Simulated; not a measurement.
**Be3W2N: a trial structure relaxed**

Aim: relax a trial structure of Be3W2N and see where it ends.

Program: an electronic-structure code. Level of theory: DFT PBE, scalar-relativistic, plane waves, PAW. These are calculated values, not measurements.

2 further runs of the same task are left out: 1 that didn't finish, 1 set aside as unsound or not needed.

**1. The starting structure**

The structure is tetragonal, space group P4mm (No. 99). The conventional cell has a = 3.665 Å, b = 3.665 Å, c = 5.946 Å, α = 90.00°, β = 90.00°, γ = 90.00°. Be (site symmetry 2mm) has 1 W at 1.87 Å in its first shell of neighbours. Around Be (site symmetry 4mm) lie 1 N at 1.95 Å. Around W (site symmetry 2mm) lie 1 Be at 1.87 Å and 2 N at 1.99 Å. N (site symmetry 4mm) is surrounded by 1 Be at 1.95 Å and 4 W at 1.99 Å.

Coordinates:

```cif
data_structure
_symmetry_space_group_name_H-M 'P 1'
_symmetry_Int_Tables_number 1
_cell_length_a 3.6649
_cell_length_b 3.6649
_cell_length_c 5.9465
_cell_angle_alpha 90.000
_cell_angle_beta 90.000
_cell_angle_gamma 90.000
_cell_volume 79.87
loop_
_atom_site_label
_atom_site_type_symbol
_atom_site_fract_x
_atom_site_fract_y
_atom_site_fract_z
_atom_site_occupancy
Be1 Be 0.50000 0.00000 0.73424 1
Be2 Be 0.00000 0.50000 0.73424 1
Be3 Be 0.00000 0.00000 0.50706 1
W1 W 0.50000 0.00000 0.04951 1
W2 W 0.00000 0.50000 0.04951 1
N1 N 0.00000 0.00000 0.17871 1
```

The cell is invented: random cell by space group and Wyckoff sites (P4mm, No. 99). Its size is a rough estimate.

**2. A first look at the guess**

File input.yaml:

```yaml
crystal:
  lattice:
    - [3.66494059, 0.0, 0.0]
    - [0.0, 3.66494059, 0.0]
    - [0.0, 0.0, 5.946471]
  atoms:
    - { symbol: Be, position: [0.5, 0.0, 0.73424315] }
    - { symbol: Be, position: [0.0, 0.5, 0.73424315] }
    - { symbol: Be, position: [0.0, 0.0, 0.50706483] }
    - { symbol: W, position: [0.5, 0.0, 0.04951291] }
    - { symbol: W, position: [0.0, 0.5, 0.04951291] }
    - { symbol: "N", position: [0.0, 0.0, 0.17870853] }
basis:
  ecutwfc: 420
kpoints:
  mp_grid: { grid: [6, 6, 4] }
hamiltonian:
  xc: pbe
scf:
  occupations: { method: gaussian, width: 0.1 }
  lower_state_search: "off"
output:
  forces: true
  stress: true
  eigenvalues: true
```

On the command line:

```
$ dft run input.yaml --threads 1 --pin off --max-ram 2560MiB --backend cpu --events-out ev --progress --plain --runs-dir out
```

Log, cut to the lines that bear on the results:

```text
[...]
SCF converged after 8 iterations
Free energy (F): -21423.297150 eV
[...]
E sigma→0 (E₀):  -21423.285883 eV
Entropy (-TS):   -0.022534 eV (-3.756 meV/atom)
Fermi energy:    10.935892 eV
[...]
--- Forces (eV/Å), atoms counted from 1 ---
  atom   1  Be    -0.00000000     0.00000000    -7.40225049
  atom   2  Be    -0.00000000    -0.00000000    -7.40225049
  atom   3  Be    -0.00000000     0.00000000    -1.53627426
  atom   4  W      0.00000000     0.00000000     7.23080122
  atom   5  W      0.00000000     0.00000000     7.23080122
  atom   6  N      0.00000000    -0.00000000     1.87942308
[...]
--- Stress (GPa, compression-positive) ---
       20.230195      -0.000000       0.000000
       -0.000000      20.230195      -0.000000
        0.000000      -0.000000      51.358538
  P = ⅓ Tr σ = 30.6063 GPa (306.063 kbar)
--- Band table (eV; the first three rows and the last of 30) ---
  k-point 0: bands = ["-62.5111", "-62.2657", "-27.5816", "-27.5816", "-27.0627", "-26.6784", "-26.1738", "-26.1738", "-6.2785", "3.3419", "4.3015", "5.0441", "5.0441", "6.0817", "6.6829", "9.0704", "10.0967", "10.0967", "10.8749", "13.0394", "13.0394", "13.2128", "15.3228", "15.3228", [...]
[...]
```

Run time: 3.5 s. Hardware: 1 thread of Intel Xeon Platinum 8488C (Sapphire Rapids), shared host; peak memory 0.38 GiB.

From the probe: pressure 30.6 GPa, largest force 7.40 eV/Å, gap on this mesh none (metal). A guess like this is first relaxed loosely on the coarse mesh.

**3. A loose first relaxation**

input.yaml, as its differences from that of step 2:

```diff
@@ -25 +25,6 @@
   eigenvalues: true
+relax:
+  adjacent_minimum: "off"
+  f_tol: 0.04
+  max_steps: 70
+  cell: { stress_tol: 0.4 }
```

On the command line:

```
$ dft run input.yaml --threads 1 --pin off --max-ram 2560MiB --backend cpu --events-out ev --progress --plain --runs-dir out
```

Log:

```text
Warning: RAYON_NUM_THREADS=1 ignored (pool sized by the plan → 1); use --threads N
Engine: dft, x86_64-unknown-linux-gnu
Pseudopotentials: kind: paw
Pseudopotential: Be, paw, valence charge 2, recommended cutoff 420 eV (normal), Be.paw
Pseudopotential: W, paw, valence charge 14, recommended cutoff 420 eV (normal), W.paw
Pseudopotential: N, paw, valence charge 5, recommended cutoff 420 eV (normal), N.paw
Functional definition: PBE
  parameter kappa = 0.804
  parameter beta = 0.06672455060314922
  exchange = pbe_x(kappa = kappa, mu = beta*pi^2/3)
  correlation = pbe_c(beta = beta)
Crystal: 6 atoms, lattice volume = 79.872 Å³
Basis set: ecut = 420 eV, 1563 PW (Γ), exchange–correlation on 50×50×80 points (8 copies of the dense FFT grid, shifted against one another)
Bands: 26, of which v1, the nominal top of the filled ones, is band 20 counted from 1 (19 counted from 0)
Symmetry: 8 space group operations
Space group: P4mm (ITA 99), of the structure as read, at distance tolerance 4.3e-5 Å
k-points: 30 of 144 (time reversal used)
Non-local potential: Be, projectors of the file, l = 0: 2, l = 1: 2, l = 2: 1
Non-local potential: W, projectors of the file, l = 0: 3, l = 1: 2, l = 2: 2, l = 3: 1
Non-local potential: N, projectors of the file, l = 0: 2, l = 1: 2, l = 2: 1
PAW form: soft (Blöchl's): semilocal exchange-correlation on the pseudo side does not see the compensation charge
PAW one-centre angular grid: Be, 110 points (default); XC on 64 Gauss nodes
PAW one-centre angular grid: W, 590 points (default); XC on 64 Gauss nodes
PAW one-centre angular grid: N, 110 points (default); XC on 64 Gauss nodes
Initial density: superposition of atomic densities (neutral atoms: chi_scale 0, normalization atom), corrected by the library's trained network
Initial wavefunctions: pseudopotential atomic-orbital guess
Functional: x = pbe(κ = 0.804, μ = 0.2195149727645171), c = pbe(β = 0.06672455060314922)
SCF iter   1: F=—  HF=-21423.363987 eV  |F-HF|=—  |Δ(HF+E_count)|=         —  Δρ=1.66e-2  dr2=2.81e-1  ethr=1.77e-3  ⟨swp⟩=6.8  Hψ=3874  notcnv=0
preconditioner: auto → Kerker (q_TF=auto, 2.421 Å⁻¹)  [metal: Δε(μ)=0.009 eV  Ē_g=7.295 eV  σ=0.100 eV  W_gap=0.05  n_scr=16 (ndim 8)  ℏωp=19.9 eV  f_vac=0.004  D(μ)=4.33/eV (n_scr^D=36)]
SCF iter   2: F=—  HF=-21423.315506 eV  |F-HF|=—  |Δ(HF+E_count)|=   4.85e-2  Δρ=8.18e-3  dr2=8.23e-2  ethr=7.19e-4  ⟨swp⟩=1.1  Hψ=1024  notcnv=0  defer=4
SCF iter   3: F=—  HF=-21423.297708 eV  |F-HF|=—  |Δ(HF+E_count)|=   1.78e-2  Δρ=1.37e-3  dr2=4.35e-3  ethr=2.11e-4  ⟨swp⟩=2.2  Hψ=1110  notcnv=0  defer=4
SCF iter   4: F=—  HF=-21423.297080 eV  |F-HF|=—  |Δ(HF+E_count)|=   6.28e-4  Δρ=3.97e-4  dr2=3.44e-4  ethr=1.12e-5  ⟨swp⟩=2.2  Hψ=1015  notcnv=0  defer=4
SCF iter   5: F=—  HF=-21423.297052 eV  |F-HF|=—  |Δ(HF+E_count)|=   2.73e-5  Δρ=1.78e-4  dr2=7.40e-5  ethr=8.83e-7  ⟨swp⟩=1.8  Hψ=971  notcnv=0  defer=4
SCF iter   6: F=—  HF=-21423.297149 eV  |F-HF|=—  |Δ(HF+E_count)|=   9.66e-5  Δρ=5.10e-5  dr2=3.00e-6  ethr=1.90e-7  ⟨swp⟩=2.0  Hψ=975  notcnv=0  defer=17
SCF iter   7: F=—  HF=-21423.297150 eV  |F-HF|=—  |Δ(HF+E_count)|=   1.25e-6  Δρ=1.71e-5  dr2=3.35e-7  ethr=7.69e-9  ⟨swp⟩=2.0  Hψ=1087  notcnv=0  defer=17
SCF iter   8: F=-21423.297150 eV  HF=-21423.297150 eV  |F-HF|=1.58e-8  |Δ(HF+E_count)|=   1.68e-7  Δρ=5.43e-6  dr2=6.52e-8  ethr=2.56e-10  ⟨swp⟩=10.1  Hψ=3446  notcnv=0
SCF 1 converged in 8 iterations: F = -21423.297150 eV  dr2 = 6.52e-8
relax step   1: F+E_penalty+E_count = -21423.29715029 eV  Δ(F+E_penalty+E_count) = +0.000e0 eV  max|allowed force component| = 7.402e0 eV/Å  Δτ_max = 0.0000 Å  P = +30.606 GPa  Ω = 79.872 Å³  (8 SCF iters, dr2 threshold 1.00e-7 eV, accepted)
Crystal: 6 atoms, lattice volume = 87.574 Å³
Basis set: ecut = 420 eV, 1739 PW (Γ), exchange–correlation on 50×50×80 points (8 copies of the dense FFT grid, shifted against one another)
Initial density: handed on by an earlier stage of this run
Initial wavefunctions: those handed on with the density
SCF iter   1: F=—  HF=-21426.273858 eV  |F-HF|=—  |Δ(HF+E_count)|=         —  Δρ=2.51e-2  dr2=1.38e0  ethr=3.10e-3  ⟨swp⟩=8.3  Hψ=3861  notcnv=0
preconditioner: auto → Kerker (q_TF=auto, 2.384 Å⁻¹)  [metal: Δε(μ)=0.034 eV  Ē_g=6.749 eV  σ=0.100 eV  W_gap=0.19  n_scr=20 (ndim 8)  ℏωp=19.0 eV  f_vac=0.000  D(μ)=4.12/eV (n_scr^D=36)]
SCF iter   2: F=—  HF=-21426.107146 eV  |F-HF|=—  |Δ(HF+E_count)|=   1.67e-1  Δρ=1.34e-2  dr2=4.58e-1  ethr=3.10e-3  ⟨swp⟩=1.0  Hψ=1020  notcnv=0  defer=2
SCF iter   3: F=—  HF=-21426.024480 eV  |F-HF|=—  |Δ(HF+E_count)|=   8.27e-2  Δρ=2.13e-3  dr2=1.49e-2  ethr=1.17e-3  ⟨swp⟩=2.0  Hψ=1128  notcnv=0  defer=35
SCF iter   4: F=—  HF=-21426.021386 eV  |F-HF|=—  |Δ(HF+E_count)|=   3.09e-3  Δρ=7.95e-4  dr2=1.38e-3  ethr=3.82e-5  ⟨swp⟩=1.9  Hψ=1035  notcnv=0  defer=35
SCF iter   5: F=—  HF=-21426.021338 eV  |F-HF|=—  |Δ(HF+E_count)|=   4.78e-5  Δρ=2.41e-4  dr2=8.72e-5  ethr=3.55e-6  ⟨swp⟩=2.0  Hψ=1012  notcnv=0  defer=35
SCF iter   6: F=—  HF=-21426.021249 eV  |F-HF|=—  |Δ(HF+E_count)|=   8.84e-5  Δρ=8.07e-5  dr2=9.62e-6  ethr=2.24e-7  ⟨swp⟩=2.0  Hψ=1009  notcnv=0  defer=35
SCF iter   7: F=—  HF=-21426.021253 eV  |F-HF|=—  |Δ(HF+E_count)|=   3.83e-6  Δρ=2.63e-5  dr2=9.35e-7  ethr=2.47e-8  ⟨swp⟩=2.0  Hψ=1056  notcnv=0  defer=35
SCF iter   8: F=-21426.021253 eV  HF=-21426.021253 eV  |F-HF|=1.20e-8  |Δ(HF+E_count)|=   1.69e-7  Δρ=8.70e-6  dr2=8.51e-8  ethr=1.54e-9  ⟨swp⟩=10.1  Hψ=3225  notcnv=0
SCF 2 converged in 8 iterations: F = -21426.021253 eV  dr2 = 8.51e-8
relax step   2: F+E_penalty+E_count = -21426.02125338 eV  Δ(F+E_penalty+E_count) = -2.724e0 eV  max|allowed force component| = 3.088e0 eV/Å  Δτ_max = 0.1207 Å  P = +3.079 GPa  Ω = 87.574 Å³  energy of the carried Pulay correction = -6.975e-3 eV  (8 SCF iters, dr2 threshold 6.00e-7 eV, accepted)
Crystal: 6 atoms, lattice volume = 86.348 Å³
Basis set: ecut = 420 eV, 1707 PW (Γ), exchange–correlation on 50×50×80 points (8 copies of the dense FFT grid, shifted against one another)
iter 1 solved again at ethr=2.00e-3 eV; its pass at ethr=3.10e-3 eV (dr2=7.81e-1 eV) is discarded
SCF iter   1: F=—  HF=-21426.928718 eV  |F-HF|=—  |Δ(HF+E_count)|=         —  Δρ=2.44e-2  dr2=7.80e-1  ethr=2.00e-3  ⟨swp⟩=1.0  Hψ=4980  notcnv=0
preconditioner: auto → Kerker (q_TF=auto, 2.390 Å⁻¹)  [metal: Δε(μ)=0.022 eV  Ē_g=6.911 eV  σ=0.100 eV  W_gap=0.13  n_scr=20 (ndim 8)  ℏωp=19.2 eV  f_vac=0.000  D(μ)=3.94/eV (n_scr^D=36)]
SCF iter   2: F=—  HF=-21426.809132 eV  |F-HF|=—  |Δ(HF+E_count)|=   1.20e-1  Δρ=1.17e-2  dr2=2.20e-1  ethr=2.00e-3  ⟨swp⟩=1.9  Hψ=1036  notcnv=0
SCF iter   3: F=—  HF=-21426.763063 eV  |F-HF|=—  |Δ(HF+E_count)|=   4.61e-2  Δρ=1.96e-3  dr2=1.13e-2  ethr=5.64e-4  ⟨swp⟩=2.1  Hψ=1199  notcnv=0  defer=32
SCF iter   4: F=—  HF=-21426.760845 eV  |F-HF|=—  |Δ(HF+E_count)|=   2.22e-3  Δρ=7.31e-4  dr2=5.39e-4  ethr=2.90e-5  ⟨swp⟩=2.0  Hψ=1053  notcnv=0  defer=32
SCF iter   5: F=—  HF=-21426.760862 eV  |F-HF|=—  |Δ(HF+E_count)|=   1.75e-5  Δρ=1.39e-4  dr2=3.04e-5  ethr=1.38e-6  ⟨swp⟩=2.0  Hψ=1035  notcnv=0  defer=32
SCF iter   6: F=—  HF=-21426.760862 eV  |F-HF|=—  |Δ(HF+E_count)|=   4.38e-8  Δρ=3.77e-5  dr2=1.99e-6  ethr=7.78e-8  ⟨swp⟩=2.0  Hψ=1040  notcnv=0  defer=31
SCF iter   7: F=-21426.760862 eV  HF=-21426.760862 eV  |F-HF|=9.35e-10  |Δ(HF+E_count)|=   3.85e-7  Δρ=1.02e-5  dr2=1.31e-7  ethr=1.54e-9  ⟨swp⟩=9.1  Hψ=3411  notcnv=0
SCF 3 converged in 7 iterations: F = -21426.760862 eV  dr2 = 1.31e-7
relax step   3: F+E_penalty+E_count = -21426.76086238 eV  Δ(F+E_penalty+E_count) = -7.396e-1 eV  max|allowed force component| = 1.705e0 eV/Å  Δτ_max = 0.1357 Å  P = +0.718 GPa  Ω = 86.348 Å³  energy of the carried Pulay correction = -5.908e-3 eV  (7 SCF iters, dr2 threshold 6.00e-7 eV, accepted)
[... 12 lines left out ...]
relax step   4: F+E_penalty+E_count = -21427.28114639 eV  Δ(F+E_penalty+E_count) = -5.203e-1 eV  max|allowed force component| = 1.816e0 eV/Å  Δτ_max = 0.1162 Å  P = -2.457 GPa  Ω = 85.524 Å³  energy of the carried Pulay correction = -5.182e-3 eV  (7 SCF iters, dr2 threshold 6.00e-7 eV, accepted)
[... 11 lines left out ...]
relax step   5: F+E_penalty+E_count = -21427.81931473 eV  Δ(F+E_penalty+E_count) = -5.382e-1 eV  max|allowed force component| = 2.083e0 eV/Å  Δτ_max = 0.0947 Å  P = +0.221 GPa  Ω = 81.281 Å³  energy of the carried Pulay correction = -1.326e-3 eV  (6 SCF iters, dr2 threshold 6.00e-7 eV, accepted)
[... 12 lines left out ...]
relax step   6: F+E_penalty+E_count = -21428.44896174 eV  Δ(F+E_penalty+E_count) = -6.296e-1 eV  max|allowed force component| = 1.032e0 eV/Å  Δτ_max = 0.1830 Å  P = -0.194 GPa  Ω = 78.396 Å³  energy of the carried Pulay correction = +1.414e-3 eV  (7 SCF iters, dr2 threshold 6.00e-7 eV, accepted)
[... 12 lines left out ...]
relax step   7: F+E_penalty+E_count = -21428.44276944 eV  Δ(F+E_penalty+E_count) = +6.192e-3 eV  max|allowed force component| = 1.822e0 eV/Å  Δτ_max = 0.1993 Å  P = -2.062 GPa  Ω = 79.673 Å³  energy of the carried Pulay correction = +1.885e-4 eV  (7 SCF iters, dr2 threshold 6.00e-7 eV, rejected (line search))
[... 14 lines left out ...]
relax step   8: F+E_penalty+E_count = -21428.64139437 eV  Δ(F+E_penalty+E_count) = -1.924e-1 eV  max|allowed force component| = 1.145e-1 eV/Å  Δτ_max = 0.0778 Å  P = -0.211 GPa  Ω = 79.127 Å³  energy of the carried Pulay correction = +7.105e-4 eV  (8 SCF iters, accepted)
[... 12 lines left out ...]
relax step   9: F+E_penalty+E_count = -21428.64316508 eV  Δ(F+E_penalty+E_count) = -1.771e-3 eV  max|allowed force component| = 2.971e-2 eV/Å  Δτ_max = 0.0083 Å  P = -0.071 GPa  Ω = 79.122 Å³  energy of the carried Pulay correction = +7.153e-4 eV  (6 SCF iters, dr2 threshold 6.00e-7 eV, accepted)
Basis set: ecut = 420 eV, 1553 PW (Γ), exchange–correlation on 54×54×72 points (8 copies of the dense FFT grid, shifted against one another)
Initial wavefunctions: pseudopotential atomic-orbital guess (no wavefunctions were taken with the density)
iter 1 solved again at ethr=1.35e-6 eV; its pass at ethr=3.10e-3 eV (dr2=5.26e-4 eV) is discarded
SCF iter   1: F=—  HF=-21428.659520 eV  |F-HF|=—  |Δ(HF+E_count)|=         —  Δρ=7.05e-4  dr2=5.35e-5  ethr=1.35e-6  ⟨swp⟩=2.8  Hψ=5517  notcnv=0
preconditioner: auto → Resta (q_TF=auto, 2.425 Å⁻¹)  ε∞=9.0  [insulator: Δε(μ)=0.123 eV  Ē_g=7.091 eV  σ=0.100 eV  W_gap=0.60  n_scr=18 (ndim 8)  ℏωp=20.0 eV  f_vac=0.000  D(μ)=1.92/eV (n_scr^D=14)  ε∞_Penn≈9.0]
SCF iter   2: F=—  HF=-21428.659922 eV  |F-HF|=—  |Δ(HF+E_count)|=   4.02e-4  Δρ=3.57e-4  dr2=1.06e-5  ethr=1.37e-7  ⟨swp⟩=2.0  Hψ=949  notcnv=0
SCF iter   3: F=—  HF=-21428.659963 eV  |F-HF|=—  |Δ(HF+E_count)|=   4.11e-5  Δρ=4.79e-5  dr2=3.27e-7  ethr=2.72e-8  ⟨swp⟩=2.1  Hψ=1043  notcnv=0
SCF iter   4: F=—  HF=-21428.659961 eV  |F-HF|=—  |Δ(HF+E_count)|=   2.47e-6  Δρ=1.94e-6  dr2=1.08e-9  ethr=8.38e-10  ⟨swp⟩=2.0  Hψ=1065  notcnv=0
iter 5 did not close the SCF: its close was put off for the readings that it lacked (scf_convergence_deferred on its scf_iter line)
SCF iter   5: F=-21428.659961 eV  HF=-21428.659961 eV  |F-HF|=0.00e0  |Δ(HF+E_count)|=   1.14e-9  Δρ=2.95e-7  dr2=4.53e-11  ethr=2.78e-12  ⟨swp⟩=2.2  Hψ=1229  notcnv=0
SCF iter   6: F=-21428.659961 eV  HF=-21428.659961 eV  |F-HF|=3.64e-12  |Δ(HF+E_count)|=  1.46e-11  Δρ=5.07e-8  dr2=2.22e-12  ethr=1.00e-12  ⟨swp⟩=2.1  Hψ=2099  notcnv=0
SCF 10 converged in 6 iterations: F = -21428.659961 eV  dr2 = 2.22e-12
relax step  10: F+E_penalty+E_count = -21428.65996087 eV  Δ(F+E_penalty+E_count) = -1.680e-2 eV  max|allowed force component| = 2.899e-2 eV/Å  Δτ_max = 0.0000 Å  P = +0.169 GPa  Ω = 79.122 Å³  stress off target by 3.48e-1 GPa  SCF on the basis re-selected at this cell (its energy is not comparable with the rows above)  (6 SCF iters)
basis re-selected at this cell: Δ(F+E_penalty+E_count) = -1.680e-2 eV, ΔP = +0.240 GPa vs the last step (what re-selecting the basis moved, of the pressure what is left beyond the Pulay correction that the steps carried, after the strain that the cell walked since its last selection, with what the two solves' SCF thresholds leave and, on support functions, any second-order correction that the steps lacked; it is no measure of the basis error at this ecutwfc). The dense FFT grid was sized anew with the basis: this SCF ran on 27×27×36 points, the steps before it on 25×25×40, so part of this shift can come from that change (see relax.cell in the input reference). This SCF's stress stands 3.48e-1 GPa from its target on what of the cell is left free (relax.cell.stress_tol is 4.00e-1 GPa) and its largest allowed force component is 2.90e-2 eV/Å (relax.f_tol is 4.00e-2 eV/Å): within both
SCF converged after 6 iterations
Free energy (F): -21428.659961 eV
Harris-Foulkes:  -21428.659961 eV  (|F-HF|=3.64e-12)
Internal energy: -21428.650366 eV  (E = F + TS)
E sigma→0 (E₀):  -21428.655163 eV
Entropy (-TS):   -0.009595 eV (-1.599 meV/atom)
Fermi energy:    11.332427 eV
--- Per-component energies (eV) ---
  E_band       = -423.463499
  E_kinetic    = 1086.870733
  E_local      = -3188.243802  (includes V_loc(G=0)·N_el)
  E_nonlocal   = 62.558661
  E_hartree    = 1249.396089
  E_xc         = -648.013584
  E_vxc        = -609.500040  (∫ρ·V_xc dr)
  E_paw        = -17431.441209  (= ΣΔE_a)
  E_vpaw       = -273.941192  (= ΣTr[D̂ρ^β])
  E_aug_tail   = -0.000053  (compensation charges beyond the density's cutoff)
  E_ewald      = -2559.777201
  E_smearing   = -0.009595  (= −TS)
  E_closure    = -0.000000  (closes the sum)
  Σ components = -21428.659961   (vs F -21428.659961, Δ=0.00e0)
--- Forces (eV/Å), atoms counted from 1 ---
  atom   1  Be    -0.00000000     0.00000000     0.01081994
  atom   2  Be     0.00000000    -0.00000000     0.01081994
  atom   3  Be     0.00000000    -0.00000000    -0.02898498
  atom   4  W     -0.00000000     0.00000000     0.00516792
  atom   5  W      0.00000000    -0.00000000     0.00516792
  atom   6  N      0.00000000    -0.00000000    -0.00298476
  max |Σ_I F_I| component: 5.99e-6 eV/Å
--- Stress (GPa, compression-positive) ---
        0.347888      -0.000000      -0.000000
       -0.000000       0.347888       0.000000
       -0.000000       0.000000      -0.187822
  P = ⅓ Tr σ = 0.1693 GPa (1.693 kbar)
--- Band table (eV; the first three rows and the last of 30) ---
  k-point 0: bands = ["-62.7000", "-62.6142", "-27.3795", "-27.3795", "-26.9779", "-26.8280", "-26.6123", "-26.6123", "-6.4113", "4.1520", "5.6695", "7.2549", "7.2549", "7.4351", "7.7062", "8.8377", "8.8377", "10.0400", "11.8263", "11.9761", "11.9761", "13.1481", "13.1481", "13.5147", "14.0395", "15.7032"]
  k-point 1: bands = ["-62.7000", "-62.6143", "-27.3794", "-27.3794", "-26.9776", "-26.8276", "-26.6123", "-26.6123", "-6.4080", "4.2166", "5.8465", "7.2875", "7.2875", "7.5288", "7.7121", "8.4567", "8.4567", "9.9163", "10.1355", "12.5989", "12.5989", "13.3219", "13.3219", "14.0377", "14.9119", "15.1131"]
  k-point 2: bands = ["-62.7000", "-62.6143", "-27.3794", "-27.3794", "-26.9773", "-26.8272", "-26.6123", "-26.6123", "-6.4046", "4.2771", "6.1096", "7.3355", "7.3355", "7.7181", "7.8043", "8.1467", "8.1467", "8.5486", "10.2441", "12.6774", "12.6774", "14.0276", "14.2562", "14.2562", "14.3299", "15.6080"]
  k-point 29: bands = ["-62.6568", "-62.6568", "-27.7352", "-27.1491", "-26.8990", "-26.8990", "-26.7633", "-26.4231", "-3.7653", "2.6615", "2.6615", "3.5342", "7.7681", "8.1386", "8.1386", "9.4845", "9.6344", "9.6344", "10.3249", "10.3249", "12.1863", "13.0672", "13.5492", "13.7426", "14.2287", "16.9218"]
--- Relaxed structure (9 steps of the walk, 8 accepted, 1 SCFs on fresh bases) ---
  F+E_penalty+E_count = -21428.65996087 eV   max|allowed force component| = 2.899e-2 eV/Å   (the final SCF, on the basis selected at the relaxed cell)
  cell:  # Å, volume = 79.1216 Å³
    - [3.9914796297028166, -3.114081428313181e-33, -9.018794162625247e-17]
    - [-1.1472931577995929e-33, 3.9914796297028166, -7.867153082054353e-33]
    - [-1.4633251651978433e-16, -1.276468103811659e-32, 4.966236521724429]
  atoms:
    - { symbol: Be, position: [0.5, 3.687265348854429e-33, 0.6598264669933701] }
    - { symbol: Be, position: [-2.3459078740355297e-17, 0.5, 0.6598264669933701] }
    - { symbol: Be, position: [-1.0191338081045723e-17, 1.0597603496707498e-33, 0.47473595708113586] }
    - { symbol: W, position: [0.5, -1.3575442495782337e-33, 0.16548780390596382] }
    - { symbol: W, position: [3.655986881062637e-17, 0.5, 0.16548780390596382] }
    - { symbol: N, position: [-1.6010242059496422e-17, -2.1983458493170114e-33, 0.12792098112019634] }
```

It took 40 s on 1 thread of Intel Xeon Platinum 8488C (Sapphire Rapids), shared host; peak memory 0.42 GiB.

The steps of the relaxation:

| step | E - E(step 1) (eV/cell) | largest force component (eV/Å) | pressure (GPa) | volume (Å³) |
| --- | --- | --- | --- | --- |
| 1 | 0.0000 | 7.4023 | 30.61 | 79.87 |
| 2 | -2.7241 | 3.0883 | 3.08 | 87.57 |
| 3 | -3.4637 | 1.7054 | 0.72 | 86.35 |
| 4 | -3.9840 | 1.8165 | -2.46 | 85.52 |
| 5 | -4.5222 | 2.0825 | 0.22 | 81.28 |
| 6 | -5.1518 | 1.0317 | -0.19 | 78.40 |
| 7 | -5.1456 | 1.8220 | -2.06 | 79.67 |
| 8 | -5.3442 | 0.1145 | -0.21 | 79.13 |
| 9 | -5.3460 | 0.0297 | -0.07 | 79.12 |
| 10 | -5.3628 | 0.0290 | 0.17 | 79.12 |

Step 1 is the start. Step 10 repeats the geometry before it on a plane-wave basis chosen anew for that cell, so its energy need not be comparable with the rows above. Step 7 was tried and not accepted.

|  | before | after | change |
| --- | --- | --- | --- |
| a (Å) | 3.665 | 3.991 | +8.9 % |
| b (Å) | 3.665 | 3.991 | +8.9 % |
| c (Å) | 5.946 | 4.966 | -16.5 % |
| volume (Å³/atom) | 13.31 | 13.19 | -0.9 % |
| shortest distance (Å) | 1.875 | 1.722 | -8.1 % |
| space group (0.01 Å) | P4mm | P4mm | same |

The run keeps the 8 symmetry operations of the start, so it could not have lowered the symmetry.

[end of part 1 of 2]
